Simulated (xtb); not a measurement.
**C3H7BClO− (SMILES O[BH2-]/C=C/CCl) at GFN1-xTB**

What is the vertical ionisation energy of C3H7BClO− at GFN1-xTB? 

The calculation is run with xtb 6.7.1.

3 further runs of the same task are left out: 3 set aside as unsound or not needed.

## (1) The system as given

The species is C3H7BClO− (13 atoms), meant as a singlet with charge -1. As SMILES, `O[BH2-]/C=C/CCl`. The coordinates come from a GFN2-xTB relaxation. This is one conformer, not always the lowest.

Bond lengths: O1–B2 1.503 Å, B2–C3 1.606 Å, C3–C4 1.332 Å, C4–C5 1.475 Å, C5–Cl6 1.844 Å, O1–H7 0.956 Å, B2–H8 1.234 Å, B2–H9 1.238 Å, C3–H10 1.093 Å, C4–H11 1.081 Å, C5–H12 1.091 Å, C5–H13 1.092 Å. Some angles: O1–B2–C3 110.5°, B2–C3–C4 126.8°, C3–C4–C5 124.4°, C4–C5–Cl6 113.0°, O1–B2–H8 111.2°, O1–B2–H9 110.8°, C3–B2–H8 108.3°, C3–B2–H9 107.7°, B2–O1–H7 106.2°, B2–C3–H10 116.4°.

## (2) Energy and forces at GFN1-xTB

.CHRG reads:

```
-1
```

.UHF reads:

```
0
```

start.xyz reads:

```xyz
13

O     -1.224370     0.412450    -2.012830
B     -1.713820     0.089510    -0.629350
C     -0.474300    -0.116400     0.371640
C      0.819700    -0.026840     0.069070
C      1.917920    -0.319910     1.009650
Cl     2.811190     1.193780     1.568760
H     -2.005260     0.550930    -2.546300
H     -2.425000     0.994870    -0.185200
H     -2.376620    -0.956090    -0.629340
H     -0.720410    -0.398140     1.399140
H      1.109540     0.263560    -0.930810
H      1.562020    -0.766090     1.939010
H      2.719390    -0.921630     0.576560
```

Launch:

```bash
$ xtb --gfn 1 --grad -- start.xyz > start.out 2> xtb.err
```

Standard output:

```text
* xtb version 6.7.1
[...]
          :  # basis functions                  44          :
[...]
          :  # electrons                        36          :
[...]
          :  Hamiltonian                  GFN1-xTB          :
[...]
          :  net charge                         -1          :
          :  unpaired electrons                  0          :
[...]
   *** convergence criteria satisfied after 10 iterations ***
[...]
         ::                     SUMMARY                     ::
         :::::::::::::::::::::::::::::::::::::::::::::::::::::
         :: total energy             -20.683514049798 Eh    ::
         :: gradient norm              0.015899422349 Eh/a0 ::
         :: HOMO-LUMO gap              2.919540178049 eV    ::
         ::.................................................::
         :: SCC energy               -20.869039680507 Eh    ::
         :: -> electrostatic           0.159440685113 Eh    ::
         :: repulsion energy           0.190038818247 Eh    ::
         :: dispersion energy         -0.004513187537 Eh    ::
         :: halogen bond corr.         0.000000000000 Eh    ::
         :: add. restraining           0.000000000000 Eh    ::
         :: total charge              -1.000000000000 e     ::
         :::::::::::::::::::::::::::::::::::::::::::::::::::::
[...]
        18        2.0000           -0.1958718              -5.3299 (HOMO)
        19                         -0.0885807              -2.4104 (LUMO)
[...]
     #   Z sym  total        # sym  WBO       # sym  WBO       # sym  WBO
 ---------------------------------------------------------------------------
     1   8 O    1.832 --     7 H    0.925     2 B    0.839
     2   5 B    3.595 --     3 C    0.938     8 H    0.886     9 H    0.886
                             1 O    0.839
     3   6 C    3.895 --     4 C    1.837    10 H    0.975     2 B    0.938
     4   6 C    3.961 --     3 C    1.837     5 C    1.064    11 H    0.970
     5   6 C    3.905 --     4 C    1.064    12 H    0.988    13 H    0.987
                             6 Cl   0.820
     6  17 Cl   0.909 --     5 C    0.820
     7   1 H    0.952 --     1 O    0.925
     8   1 H    0.973 --     2 B    0.886
     9   1 H    0.975 --     2 B    0.886
    10   1 H    1.009 --     3 C    0.975
    11   1 H    1.013 --     4 C    0.970
[...]
          | TOTAL ENERGY              -20.683514049798 Eh   |
          | GRADIENT NORM               0.015899422349 Eh/α |
          | HOMO-LUMO GAP               2.919540178049 eV   |
           -------------------------------------------------
[...]
```

Standard error:

```text
normal termination of xtb
```

It took 0.034 s on 1 thread of Intel Xeon Platinum 8488C (Sapphire Rapids), shared host.

## (3) Doublet neutral C3H7BClO at the same level

in.coord reads:

```
$coord angs
    -1.2243700     0.4124500    -2.0128300  O
    -1.7138200     0.0895100    -0.6293500  B
    -0.4743000    -0.1164000     0.3716400  C
     0.8197000    -0.0268400     0.0690700  C
     1.9179200    -0.3199100     1.0096500  C
     2.8111900     1.1937800     1.5687600  Cl
    -2.0052600     0.5509300    -2.5463000  H
    -2.4250000     0.9948700    -0.1852000  H
    -2.3766200    -0.9560900    -0.6293400  H
    -0.7204100    -0.3981400     1.3991400  H
     1.1095400     0.2635600    -0.9308100  H
     1.5620200    -0.7660900     1.9390100  H
     2.7193900    -0.9216300     0.5765600  H
$end
```

Launch:

```bash
$ xtb in.coord --gfn1 --grad -u 1 > in.out 2> xtb.err
```

Standard output, shortened:

```text
* xtb version 6.7.1
[...]
[WARNING] Please study the warnings concerning your input carefully
-1- prog_main_parseArguments: The use of '--gfn1' is discouraged, please use '--gfn 1' next time
########################################################################
[...]
          :  # basis functions                  44          :
[...]
          :  # electrons                        35          :
[...]
          :  Hamiltonian                  GFN1-xTB          :
[...]
          :  net charge                          0          :
          :  unpaired electrons                  1          :
[...]
   *** convergence criteria satisfied after 12 iterations ***
[...]
         ::                     SUMMARY                     ::
         :::::::::::::::::::::::::::::::::::::::::::::::::::::
         :: total energy             -20.372990957577 Eh    ::
         :: gradient norm              0.075368374003 Eh/a0 ::
         :: HOMO-LUMO gap              4.144702598774 eV    ::
         ::.................................................::
         :: SCC energy               -20.558516588286 Eh    ::
         :: -> electrostatic           0.049628056511 Eh    ::
         :: repulsion energy           0.190038818247 Eh    ::
         :: dispersion energy         -0.004513187537 Eh    ::
         :: halogen bond corr.         0.000000000000 Eh    ::
         :: add. restraining           0.000000000000 Eh    ::
         :: total charge               0.000000000084 e     ::
         :::::::::::::::::::::::::::::::::::::::::::::::::::::
[...]
        18        1.0000           -0.4210683             -11.4579 (HOMO)
        19                         -0.2687533              -7.3131 (LUMO)
[...]
          | TOTAL ENERGY              -20.372990957577 Eh   |
          | GRADIENT NORM               0.075368374003 Eh/α |
          | HOMO-LUMO GAP               4.144702598774 eV   |
           -------------------------------------------------
[...]
```

Standard error:

```text
normal termination of xtb
```

It took 0.038 s on 1 thread of Intel Xeon Platinum 8488C (Sapphire Rapids), shared host.

## (4) What came out

Level: GFN1-xTB.

| quantity | value |
| --- | --- |
| singlet C3H7BClO−: total energy | -20.68351 Eh |
| singlet C3H7BClO−: HOMO energy | -5.33 eV |
| singlet C3H7BClO−: LUMO energy | -2.41 eV |
| singlet C3H7BClO−: HOMO–LUMO gap | 2.92 eV |
| singlet C3H7BClO−: dispersion energy | -11.85 kJ/mol |
| singlet C3H7BClO−: largest force on an atom | 0.448 eV/Å |
| doublet neutral C3H7BClO: total energy | -20.37299 Eh |
| doublet neutral C3H7BClO: dipole moment | 2.67 D |
| doublet neutral C3H7BClO: HOMO energy (partly filled) | -11.46 eV |
| doublet neutral C3H7BClO: LUMO energy | -7.31 eV |
| doublet neutral C3H7BClO: dispersion energy | -11.85 kJ/mol |
| doublet neutral C3H7BClO: largest force on an atom | 2.189 eV/Å |
| vertical detachment energy (to the doublet neutral) | 8.450 eV |

In words: The vertical ionisation energy comes to 8.45 eV (815 kJ/mol). The largest force (singlet C3H7BClO−) is 0.45 eV/Å: the shape isn't a stationary point for this species at this level. No empirical shift is applied, and without it xTB methods put this difference several eV too high. Mulliken charges (singlet C3H7BClO−) run from -0.68 on O1 to +0.27 on H7.
